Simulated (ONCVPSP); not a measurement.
**An ONCV potential for chromium, from input to tests**

Task: generate the file, and judge it by its errors in other configurations, its logarithmic derivatives, its ghosts and its cutoff.

Method: ONCVPSP 4.0.1, LDA (Perdew-Wang 92), scalar-relativistic.

## (1) The design

Typed settings, in words:

| Property | Result |
| --- | --- |
| element | chromium (Cr, Z = 24) |
| type | optimised norm-conserving Vanderbilt (ONCV) |
| frozen core | [Ne] |
| valence charge | 14 |
| reference configuration | 3s2 3p6 3d4 (charge +2) |
| partial waves | 3s: rc 1.15 bohr, ncon 4, nbas 9, qcut 8.1 1/bohr, 2 projectors, debl 3.4 Ha; 3p: rc 1.05 bohr, ncon 3, nbas 8, qcut 6.8 1/bohr, 2 projectors, debl 1.6 Ha; 3d: rc 1.05 bohr, ncon 4, nbas 9, qcut 16.3 1/bohr, local |
| local potential | the d channel |
| core correction | Teter function fitted to the true core (icmod 2), fcfact 0.7 |

## (2) The generation run

Contents of Cr.dat:

```
# ATOM AND REFERENCE CONFIGURATION
# atsym  z   nc   nv     iexc    psfile
  Cr 24.00    3    3  -001012      upf
#
#   n    l    f
    1    0    2.00
    2    0    2.00
    2    1    6.00
    3    0    2.00
    3    1    6.00
    3    2    4.00
#
# PSEUDOPOTENTIAL AND OPTIMIZATION
# lmax
    2
#
#   l,   rc,      ep,       ncon, nbas, qcut
    0    1.15    0.00    4    9    8.10
    1    1.05    0.00    3    8    6.80
    2    1.05    0.00    4    9   16.30
#
# LOCAL POTENTIAL
# lloc, lpopt,  rc(5),   dvloc0
    2    5    1.05    0.00
#
# VANDERBILT-KLEINMAN-BYLANDER PROJECTORs
# l, nproj, debl
    0    2    3.40
    1    2    1.60
    2    0    0.90
#
# MODEL CORE CHARGE
# icmod, fcfact, rcfact
    2    0.70    0.70
#
# LOG DERIVATIVE ANALYSIS
# epsh1, epsh2, depsh
   -5.00    5.00    0.04
#
# OUTPUT GRID
# rlmax, drl
    6.00    0.01
#
# TEST CONFIGURATIONS
# ncnf
    4
# nvcnf
#   n    l    f
    4
    3    0    2.00
    3    1    6.00
    3    2    5.00
    4    0    1.00
#
    3
    3    0    2.00
    3    1    6.00
    3    2    5.00
#
    3
    3    0    2.00
    3    1    6.00
    3    2    3.00
#
    5
    3    0    2.00
    3    1    6.00
    3    2    4.00
    4    0    1.00
    4    1    1.00
#
```

Started as:

```console
$ oncvpsp.x < Cr.dat > Cr.out
```

Output in Cr.out (without the consistency checks and plot data):

```text
ONCVPSP  (Optimized Norm-Conservinng Vanderbilt PSeudopotential)
scalar-relativistic version 4.0.1

#   n    l    f        energy (Ha)
    1    0    2.00    -2.1638448E+02
    2    0    2.00    -2.5247897E+01
    2    1    6.00    -2.1382240E+01
    3    0    2.00    -3.4834441E+00
    3    1    6.00    -2.4417318E+00
    3    2    4.00    -8.5052338E-01

Reference configufation results
  iterations    21
  all-electron total energy (Ha)   -1.04761848D+03

Begin loop to  construct optimized pseudo wave functions
and semi-local pseudopoentials for all angular momenta

WARNING wellstate: negative energy specified for n= 4 l=  0
WARNING scattering state with energy  0.25000000
WARNING will be used for the first projector

   Wellstate for l =  0  n =  5
     eigenvalue =   0.2500
     asymptotic potential =   0.7500
     half-point radius =  3.6307

Calculating optimized projector #   1

 for l=   0

    Fraction of norm inside rc  0.796975
    Optimizing pswf for qcut=   8.09 a_B^-1,  ecut=  32.69 Ha
    Residual kinetic energy error=  4.14D-04 Ha

    Energy error per electron        Cutoff
         Ha          eV             Ha
         0.01000     0.27211       22.77
         0.00100     0.02721       29.85
         0.00010     0.00272      106.62
         0.00001     0.00027      182.60

Calculating optimized projector #   2

 for l=   0

    Fraction of norm inside rc  0.027430
    Optimizing pswf for qcut=   8.09 a_B^-1,  ecut=  32.69 Ha
    Residual kinetic energy error=  1.21D-04 Ha

    Energy error per electron        Cutoff
         Ha          eV             Ha
         0.01000     0.27211       15.41
         0.00100     0.02721       25.98
         0.00010     0.00272       33.52
         0.00001     0.00027       84.10

WARNING wellstate: negative energy specified for n= 4 l=  1
WARNING scattering state with energy  0.25000000
WARNING will be used for the first projector

   Wellstate for l =  1  n =  5
     eigenvalue =   0.2500
     asymptotic potential =   0.7500
     half-point radius =  4.4871

Calculating optimized projector #   1

 for l=   1

    Fraction of norm inside rc  0.652499
    Optimizing pswf for qcut=   6.78 a_B^-1,  ecut=  23.00 Ha
    Residual kinetic energy error=  1.97D-03 Ha

    Energy error per electron        Cutoff
         Ha          eV             Ha
         0.01000     0.27211       19.24
         0.00100     0.02721       25.19
         0.00010     0.00272       73.74
         0.00001     0.00027      188.89

Calculating optimized projector #   2

 for l=   1

    Fraction of norm inside rc  0.030323
    Optimizing pswf for qcut=   6.78 a_B^-1,  ecut=  23.00 Ha
    Residual kinetic energy error=  3.72D-04 Ha

    Energy error per electron        Cutoff
         Ha          eV             Ha
         0.01000     0.27211       14.62
         0.00100     0.02721       20.68
         0.00010     0.00272       26.84
         0.00001     0.00027       71.46

Calculating optimized projector #   1

 for l=   2

    Fraction of norm inside rc  0.479179
    Optimizing pswf for qcut=  16.30 a_B^-1,  ecut= 132.87 Ha
    Residual kinetic energy error=  5.01D-08 Ha

    Energy error per electron        Cutoff
         Ha          eV             Ha
         0.01000     0.27211       68.79
         0.00100     0.02721       86.29
         0.00010     0.00272      101.09
         0.00001     0.00027      112.93

Construct Vanderbilt / Kleinmman-Bylander projectors

B matrix Hermiticity error, ll=   0
   1   2   -3.1562E-04

  Orthonormal projector coefficients  2.6587E+01  4.2128E+00

B matrix Hermiticity error, ll=   1
   1   2   -2.1261E-04

  Orthonormal projector coefficients  2.1432E+01  6.0784E+00

Model core correction analysis
  based on d2Exc/dn_idn_j

d2excae - all-electron derivatives

   -4.003036D-02   -3.730680D-02   -2.815874D-02
   -3.730699D-02   -3.567378D-02   -2.784352D-02
   -2.815911D-02   -2.784368D-02   -2.668261D-02

d2excps - pseudofunction derivatives with no core correction

   -4.389426D-02   -4.073127D-02   -3.219520D-02
   -4.073151D-02   -3.892835D-02   -3.158369D-02
   -3.219566D-02   -3.158389D-02   -2.934984D-02

rms 2nd derivative error    3.600238E-03

amplitude prefactor, scale prefactor
   14.0962    1.1408

d2excps - pseudofunction derivatives with core correction

   -3.880033D-02   -3.733053D-02   -2.930554D-02
   -3.733060D-02   -3.639587D-02   -2.937525D-02
   -2.930583D-02   -2.937542D-02   -2.740128D-02

rms 2nd derivative error    1.047461E-03

Pseudoatom total energy  -85.985401

Diagnostic tests using Vanderbilt-Kleinman-Bylander pseudopotentials
  1 or more projectors used as specified by nproj input data

   l    rcore       rmatch      e in        delta e   norm test  slope test

   0   1.1552382   1.1903138  -3.4834441  -0.0000161   1.0001338   1.0001500
   0   1.1552382   1.1903138   0.2500000   0.0000276   1.0004442   1.0004442

   1   1.0560922   1.0881575  -2.4417318  -0.0000506   1.0001187   1.0001409
   1   1.0560922   1.0881575   0.2500000   0.0000031   1.0003898   1.0003898

   2   1.0560922   1.0881575  -0.8505234   0.0000104   1.0000064   0.9999864

 Testing for bound ghosts
   n   l    E NL Schr. Eq   E Basis Diag.   E Cutoff

   1   0       -3.483460       -3.483369    261.55

   2   1       -2.441782       -2.440098    270.98

 Testing for highly-localized positive-energy ghosts
       l    <radius>/rc     E Basis Diag.   E Cutoff

       0        0.724358       10.443106    261.55  WARNING - GHOST(+)

Test configuration 0

   n   l     f        eae           eps        diff
   1   0  2.0000 -216.38447979
   2   0  2.0000  -25.24789720
   2   1  6.0000  -21.38224049
   3   0  2.0000   -3.48344412   -3.48346019   -1.61D-05
   3   1  6.0000   -2.44173179   -2.44178238   -5.06D-05
   3   2  4.0000   -0.85052338   -0.85051298    1.04D-05

    Total energies and differences
      AE_ref= -1.04761848D+03  AE_tst= -1.04761848D+03  dif=  0.00D+00
      PS_ref= -8.59854011D+01  PS_tst= -8.59854011D+01  dif=  9.95D-14
      PSP excitation error= -9.95D-14

Test configuration 1

   n   l     f        eae           eps        diff
   1   0  2.0000 -215.59744222
   2   0  2.0000  -24.45533960
   2   1  6.0000  -20.59041832
   3   0  2.0000   -2.70327965   -2.70286427    4.15D-04
   3   1  6.0000   -1.66653405   -1.66630487    2.29D-04
   3   2  5.0000   -0.11498418   -0.11494015    4.40D-05
   4   0  1.0000   -0.15403243   -0.15402725    5.18D-06

    Total energies and differences
      AE_ref= -1.04761848D+03  AE_tst= -1.04848122D+03  dif= -8.63D-01
      PS_ref= -8.59854011D+01  PS_tst= -8.68480988D+01  dif= -8.63D-01
      PSP excitation error= -4.64D-05

Test configuration 2

   n   l     f        eae           eps        diff
   1   0  2.0000 -215.85898812
   2   0  2.0000  -24.70715512
   2   1  6.0000  -20.84311715
   3   0  2.0000   -2.96327971   -2.96254181    7.38D-04
   3   1  6.0000   -1.92781864   -1.92732503    4.94D-04
   3   2  5.0000   -0.37339174   -0.37333934    5.24D-05

    Total energies and differences
      AE_ref= -1.04761848D+03  AE_tst= -1.04821909D+03  dif= -6.01D-01
      PS_ref= -8.59854011D+01  PS_tst= -8.65859768D+01  dif= -6.01D-01
      PSP excitation error= -2.97D-05

Test configuration 3

   n   l     f        eae           eps        diff
   1   0  2.0000 -217.05733658
   2   0  2.0000  -25.94664401
   2   1  6.0000  -22.07857746
   3   0  2.0000   -4.12795422   -4.12938605   -1.43D-03
   3   1  6.0000   -3.07617337   -3.07685842   -6.85D-04
   3   2  3.0000   -1.44781807   -1.44741765    4.00D-04

    Total energies and differences
      AE_ref= -1.04761848D+03  AE_tst= -1.04647815D+03  dif=  1.14D+00
      PS_ref= -8.59854011D+01  PS_tst= -8.48452043D+01  dif=  1.14D+00
      PSP excitation error=  1.33D-04

Test configuration 4

   n   l     f        eae           eps        diff
   1   0  2.0000 -215.79694879
   2   0  2.0000  -24.67364466
   2   1  6.0000  -20.80672045
   3   0  2.0000   -2.90469030   -2.90487804   -1.88D-04
   3   1  6.0000   -1.86287975   -1.86312179   -2.42D-04
   3   2  4.0000   -0.28173108   -0.28157361    1.57D-04
   4   0  1.0000   -0.22032466   -0.22034622   -2.16D-05
   4   1  1.0000   -0.08165795   -0.08166472   -6.77D-06

    Total energies and differences
      AE_ref= -1.04761848D+03  AE_tst= -1.04834830D+03  dif= -7.30D-01
      PS_ref= -8.59854011D+01  PS_tst= -8.67153009D+01  dif= -7.30D-01
      PSP excitation error=  8.14D-05
```

Wall time 3.8 s (1 thread, shared host).

The projector energies used in the s channel were -3.483, 0.250 Ha; the program set a typed value aside. The projector energies used in the p channel were -2.442, 0.250 Ha; the program set a typed value aside.

All-electron and pseudo partial waves u(r) = r·R(r), from the program's wave files:

| r (bohr) | 3s AE | 3s PS | 3p AE | 3p PS |
| --- | --- | --- | --- | --- |
| 0.057 | 0.2339 | 0.0817 | -0.2578 | 0.0154 |
| 0.115 | -0.2853 | 0.1678 | -0.5205 | 0.0612 |
| 0.172 | -0.5884 | 0.2572 | -0.5637 | 0.1328 |
| 0.230 | -0.5909 | 0.3535 | -0.4286 | 0.2280 |
| 0.288 | -0.3850 | 0.4549 | -0.1926 | 0.3402 |
| 0.345 | -0.0881 | 0.5581 | 0.0731 | 0.4606 |
| 0.402 | 0.2265 | 0.6628 | 0.3313 | 0.5842 |
| 0.460 | 0.5188 | 0.7678 | 0.5628 | 0.7064 |
| 0.518 | 0.7595 | 0.8665 | 0.7516 | 0.8181 |
| 0.575 | 0.9386 | 0.9525 | 0.8932 | 0.9129 |
| 0.632 | 1.0628 | 1.0231 | 0.9939 | 0.9895 |
| 0.690 | 1.1386 | 1.0760 | 1.0587 | 1.0466 |
| 0.747 | 1.1717 | 1.1082 | 1.0912 | 1.0809 |
| 0.805 | 1.1721 | 1.1205 | 1.0988 | 1.0936 |
| 0.862 | 1.1477 | 1.1130 | 1.0866 | 1.0855 |
| 0.920 | 1.1042 | 1.0856 | 1.0587 | 1.0592 |
| 0.977 | 1.0490 | 1.0414 | 1.0205 | 1.0207 |
| 1.035 | 0.9848 | 0.9829 | 0.9737 | 0.9736 |
| 1.092 | 0.9173 | 0.9171 | 0.9229 | 0.9228 |
| 1.150 | 0.8471 | 0.8470 | 0.8683 | 0.8682 |
| 1.208 | 0.7772 | 0.7771 | 0.8124 | 0.8123 |
| 1.265 | 0.7105 | 0.7104 | 0.7576 | 0.7575 |
| 1.322 | 0.6465 | 0.6464 | 0.7037 | 0.7036 |
| 1.380 | 0.5850 | 0.5849 | 0.6506 | 0.6505 |
| 1.438 | 0.5275 | 0.5274 | 0.5996 | 0.5996 |
| 1.495 | 0.4750 | 0.4750 | 0.5520 | 0.5520 |

Densities times 4π (e/bohr³); a dash where the program caps the true core:

| r (bohr) | pseudo valence | true core | model core |
| --- | --- | --- | --- |
| 0.057 | 4.562 | – | 398.5 |
| 0.172 | 8.988 | – | 294.5 |
| 0.288 | 17.74 | 283.2 | 156.6 |
| 0.402 | 26.08 | 66.8 | 58.44 |
| 0.518 | 29.41 | 13.62 | 13.36 |
| 0.632 | 27.41 | 2.723 | 1.547 |
| 0.747 | 22.58 | 0.5274 | 0.02837 |
| 0.862 | 16.99 | 0.1006 | 0.008337 |
| 0.977 | 11.88 | 0.01932 | 0.002088 |
| 1.092 | 7.95 | 0.003714 | 0.0001561 |
| 1.208 | 5.193 | 0.0007091 | 0.0002622 |
| 1.322 | 3.395 | 0.0001404 | 7.846e-07 |
| 1.438 | 2.205 | 2.721e-05 | 4.02e-05 |

## (3) The configuration tests of the same run

Energies count from the reference configuration 3s2 3p6 3d4; the error is all-electron less pseudo.

```csv
valence configuration,charge,ΔE all-electron (eV),error AE − PS (meV)
3s2 3p6 3d5 4s1,0,-23.476,-1.3
3s2 3p6 3d5,+1,-16.343,-0.8
3s2 3p6 3d3,+3,31.030,+3.6
3s2 3p6 3d4 4s1 4p1,0,-19.859,+2.2
```

## (4) Scattering by logarithmic derivatives

Taken from the files of the generation run. The phase is arctan(r·R′/R) of the radial function R, unwrapped, with energies in Ha. A pole is an energy at which the radial function vanishes at the test radius. The pseudo phase is shifted by a multiple of π to meet the all-electron one at the reference energy. Levels narrower than the energy grid can be missing from the poles. The last column is the largest difference on the grid between −0.5 and +0.5 Ha.

| channel | radius (bohr) | reference (Ha) | poles AE | poles PS | window around the reference with phases within 0.05 rad (Ha) | largest difference near zero (rad) |
| --- | --- | --- | --- | --- | --- | --- |
| s | 1.17 | -3.48 | -1.42 | -1.42 | the whole range | 0.000 |
| p | 1.07 | -2.44 | 0.81 | 0.81 | the whole range | 0.000 |
| d | 1.07 | -0.85 | 1.88 | 1.99 | below 4.4 | 0.003 |

Phases (rad) along the scan:

| E (Ha) | d AE | d PS | p AE | p PS |
| --- | --- | --- | --- | --- |
| -4.96 | 1.036 | 1.041 | 0.462 | 0.462 |
| -4.48 | 0.973 | 0.979 | 0.161 | 0.161 |
| -4.00 | 0.888 | 0.895 | -0.217 | -0.217 |
| -3.52 | 0.770 | 0.778 | -0.586 | -0.586 |
| -3.04 | 0.596 | 0.605 | -0.873 | -0.873 |
| -2.56 | 0.335 | 0.344 | -1.072 | -1.072 |
| -2.08 | -0.034 | -0.027 | -1.211 | -1.211 |
| -1.60 | -0.454 | -0.451 | -1.310 | -1.310 |
| -1.12 | -0.808 | -0.808 | -1.386 | -1.386 |
| -0.64 | -1.057 | -1.056 | -1.445 | -1.445 |
| -0.16 | -1.224 | -1.223 | -1.493 | -1.493 |
| 0.32 | -1.342 | -1.339 | -1.534 | -1.534 |
| 0.80 | -1.430 | -1.425 | -1.570 | -1.570 |
| 1.28 | -1.499 | -1.492 | -1.603 | -1.603 |
| 1.76 | -1.557 | -1.547 | -1.634 | -1.634 |
| 2.24 | -1.609 | -1.595 | -1.663 | -1.664 |
| 2.72 | -1.657 | -1.638 | -1.694 | -1.694 |
| 3.20 | -1.704 | -1.679 | -1.724 | -1.724 |
| 3.68 | -1.753 | -1.721 | -1.757 | -1.757 |
| 4.16 | -1.807 | -1.763 | -1.794 | -1.794 |
| 4.64 | -1.869 | -1.810 | -1.835 | -1.835 |

## (5) Convergence and ghost test

Read off the output, the cutoffs (Ha) at which the residual kinetic energy of the hardest occupied pseudo-wave falls to 1 and 0.1 mHa per electron: 86 Ha and 107 Ha.

The program's own ghost test: no bound ghost flagged; GHOST(+) flagged for s at 284.2 eV.

Cutoff (Ha) at which the first wave of each channel reaches a given error (Ha per electron):

| error | s | p | d |
| --- | --- | --- | --- |
| 1.0e-02 | 22.8 | 19.2 | 68.8 |
| 3.2e-03 | 26.4 | 21.8 | 78.3 |
| 1.0e-03 | 29.8 | 25.2 | 86.3 |
| 3.2e-04 | 35.4 | 40.4 | 94.2 |
| 1.0e-04 | 106.6 | 73.7 | 101.1 |
| 3.2e-05 | 166.5 | 159.5 | 106.9 |
| 1.0e-05 | 182.6 | 188.9 | 112.9 |

## (6) Outcome

```
                                                quantity                                     value
  cutoffs for 1 and 0.1 mHa per electron, occupied waves                          86 Ha and 107 Ha
                                            bound ghosts                                none found
                                          GHOST(+) flags                               s at 284 eV
                            largest test error (AE − PS)                 +3.6 meV, for 3s2 3p6 3d3
largest phase difference near zero energy, channels read                                 0.003 rad
 rms error of d²Exc/dn², without and with the model core                         3.60 and 1.05 mHa
                 projector energies reset by the program  s: -3.483, 0.250 Ha; p: -2.442, 0.250 Ha
```

**Reading.** The worst unpolarised test, 3s2 3p6 3d3, is off by 3.6 meV on 31.0 eV; by total energies transferability rates as very good. It counts as very hard, with 86 Ha needed at the looser tolerance. At the looser tolerance the 3d wave is the slowest; 3s needs 30 Ha. No bound ghost shows below the valence levels. Near zero energy the phases of the channels with partial waves agree within 0.003 rad. The program also flags highly localised states, GHOST(+) (s).
